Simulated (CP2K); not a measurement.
# GFN2-xTB run of CH5AlOSi (SMILES [CH2]1O[SiH2][AlH]1)

Aim: the vertical ionisation energy of CH5AlOSi at GFN2-xTB, from 2 runs. 

The results are computed with CP2K 2026.2.

6 further runs of the same task are left out: 3 that didn't finish, 3 set aside as unsound or not needed.

## 1. The molecule

CH5AlOSi: 9 atoms, total charge 0, spin state singlet. As SMILES, `[CH2]1O[SiH2][AlH]1`. Geometry: relaxed at PBE0-D4/def2-TZVP.

Bond lengths: C1–O2 1.447 Å, O2–Si3 1.676 Å, C1–Al4 2.001 Å, Si3–Al4 2.424 Å, C1–H5 1.096 Å, C1–H6 1.096 Å, Si3–H7 1.493 Å, Si3–H8 1.493 Å, Al4–H9 1.591 Å. Some angles: C1–O2–Si3 113.4°, O2–C1–Al4 97.8°, O2–Si3–Al4 77.1°, C1–Al4–Si3 71.7°, O2–C1–H5 109.2°, O2–C1–H6 109.2°, Al4–C1–H5 116.8°, Al4–C1–H6 116.7°, O2–Si3–H7 111.1°, O2–Si3–H8 111.0°.

## 2. A single-point energy at GFN2-xTB

Contents of molecule.xyz:

```xyz
9

C     -0.309900     1.022500    -0.653500
O      0.621100    -0.021300    -1.022900
Si     0.767800    -1.223900     0.135800
Al    -0.858800     0.279300     1.121100
H     -1.090200     1.097600    -1.420100
H      0.213300     1.986000    -0.643000
H      2.177700    -1.338300     0.615000
H      0.422400    -2.560600    -0.433300
H     -1.855100     0.712400     2.283700
```

Contents of qs.inp:

```
&global
 project_name qs
 run_type ENERGY
 print_level MEDIUM
&end

&force_eval
 method QS
 &dft
  charge 0
  multiplicity 1
  &qs
   method XTB
   eps_default 1.0E-10
   &xtb
    gfn_type TBLITE
    &tblite
     method GFN2
    &end
    check_atomic_charges F
   &end
  &end
  # isolated system
  &poisson
   periodic NONE
   poisson_solver ANALYTIC
  &end
  # self-consistent field
  &scf
   scf_guess ATOMIC
   eps_scf 1.0E-07
   max_scf 150
   added_mos 8
   &diagonalization
    algorithm STANDARD
   &end
   &mixing
    method DIRECT_P_MIXING
    alpha 0.4
   &end
  &end
  # extra output
  &print
   &moments
    periodic F
    reference COM
    max_moment 1
   &end
   &mo ON
    energies T
    occupation_numbers T
    ndigits 6
    &each
     qs_scf 0
    &end
    add_last NUMERIC
   &end
   &hirshfeld OFF
   &end
  &end
 &end
 &subsys
  &cell
   abc [angstrom] 12 12.5 11.7
   periodic NONE
  &end
  &topology
   coord_file_name molecule.xyz
   coord_file_format XYZ
   &center_coordinates
   &end
  &end
 &end
&end
```

Run with:

```console
$ OMP_NUM_THREADS=1 cp2k.psmp -i qs.inp -o qs.out
```

Standard output:

```text
CP2K| version string:                                       CP2K version 2026.2
[...]
 GLOBAL| Method name                                                        CP2K
[...]
 GLOBAL| Run type                                                         ENERGY
[...]
                             - Atoms:                                          9
[...]
                             - Spherical basis functions:                     31
[...]
 Number of electrons:                                                         22
[...]
  *** SCF run converged in    20 steps ***
[...]
  Fermi energy:                                                -0.27522430657784
[...]
 TB_DIPOLE| Moment [Debye]         -0.34522398      -0.96729201       1.72451413
 TB_DIPOLE| Derivative [a.u.]       0.00000000       0.00000000       0.00000000
[...]
 ENERGY| Total FORCE_EVAL ( QS ) energy [hartree]            -11.529643069173192
[...]
```

It took 0.22 s on 1 thread of Arm Neoverse V2, shared host.

## 3. The doublet cation, same level

molecule.xyz is that of step 2.

Contents of qs.inp:

```
&GLOBAL
  PROJECT_NAME qs
  RUN_TYPE ENERGY
  PRINT_LEVEL MEDIUM
&END GLOBAL

&FORCE_EVAL
  METHOD QUICKSTEP
  &DFT
    CHARGE 1
    MULTIPLICITY 2
    UKS T
    &QS
      METHOD XTB
      EPS_DEFAULT 1.0E-10
      &XTB
        GFN_TYPE TBLITE
        &TBLITE
          METHOD GFN2
        &END TBLITE
        CHECK_ATOMIC_CHARGES F
      &END XTB
    &END QS
    &POISSON
      PERIODIC NONE
      POISSON_SOLVER ANALYTIC
    &END POISSON
    &SCF
      SCF_GUESS ATOMIC
      EPS_SCF 1.0E-07
      MAX_SCF 150
      ADDED_MOS 8
      &DIAGONALIZATION
        ALGORITHM STANDARD
      &END DIAGONALIZATION
      &MIXING
        METHOD DIRECT_P_MIXING
        ALPHA 0.4
      &END MIXING
      &SMEAR ON
        METHOD FERMI_DIRAC
        ELECTRONIC_TEMPERATURE [K] 300
        FIXED_MAGNETIC_MOMENT 1.0
      &END SMEAR
    &END SCF
    &PRINT
      &MOMENTS
        PERIODIC F
        REFERENCE COM
        MAX_MOMENT 1
      &END MOMENTS
      &MO ON
        ENERGIES T
        OCCUPATION_NUMBERS T
        NDIGITS 6
        &EACH
          QS_SCF 0
        &END EACH
        ADD_LAST NUMERIC
      &END MO
      &HIRSHFELD OFF
      &END HIRSHFELD
    &END PRINT
  &END DFT
  # atoms, cell and kinds
  &SUBSYS
    &CELL
      ABC [angstrom] 12 12.5 11.7
      PERIODIC NONE
    &END CELL
    &TOPOLOGY
      COORD_FILE_NAME molecule.xyz
      COORD_FILE_FORMAT XYZ
      &CENTER_COORDINATES
      &END CENTER_COORDINATES
    &END TOPOLOGY
  &END SUBSYS
&END FORCE_EVAL
```

Run with:

```console
$ OMP_NUM_THREADS=1 cp2k.psmp -i qs.inp > qs.out 2>&1
```

Standard output:

```text
CP2K| version string:                                       CP2K version 2026.2
[...]
 GLOBAL| Method name                                                        CP2K
[...]
 GLOBAL| Run type                                                         ENERGY
[...]
                             - Atoms:                                          9
[...]
                             - Spherical basis functions:                     31
[...]
 Number of electrons:                                                         11
[...]
  *** SCF run converged in    29 steps ***
[...]
  Fermi energy:                                                -0.52956314379447
[...]
 TB_DIPOLE| Moment [Debye]         -0.24709109      -1.57294563       2.27680122
 TB_DIPOLE| Derivative [a.u.]       0.00000000       0.00000000       0.00000000
[...]
 ENERGY| Total FORCE_EVAL ( QS ) energy [hartree]            -11.074381859297556
[...]
```

Run time: 0.26 s. Hardware: 1 thread of Arm Neoverse V2, shared host.

## 4. Summary of results

Level: GFN2-xTB.

| quantity | value |
| --- | --- |
| singlet CH5AlOSi: total energy | -11.52964 Eh |
| singlet CH5AlOSi: dipole moment (from atomic charges alone) | 2.01 D |
| singlet CH5AlOSi: HOMO energy | -9.52 eV |
| singlet CH5AlOSi: LUMO energy | -6.59 eV |
| singlet CH5AlOSi: HOMO–LUMO gap | 2.93 eV |
| singlet CH5AlOSi: dispersion energy | -12.81 kJ/mol |
| doublet cation: total energy | -11.07438 Eh |
| doublet cation: HOMO energy (highest over α and β) | -15.50 eV |
| doublet cation: LUMO energy (lowest over α and β) | -15.26 eV |
| doublet cation: dispersion energy | -9.92 kJ/mol |
| vertical ionisation energy (to the doublet cation) | 12.388 eV |

**Reading.** Removing an electron at fixed nuclei costs 12.39 eV (1195 kJ/mol). xTB total energies overstate such differences by several eV unless an empirical shift is taken off; none is applied here. The dipole (singlet CH5AlOSi) comes from point charges on the atoms alone, without atomic dipoles, so it is partial.
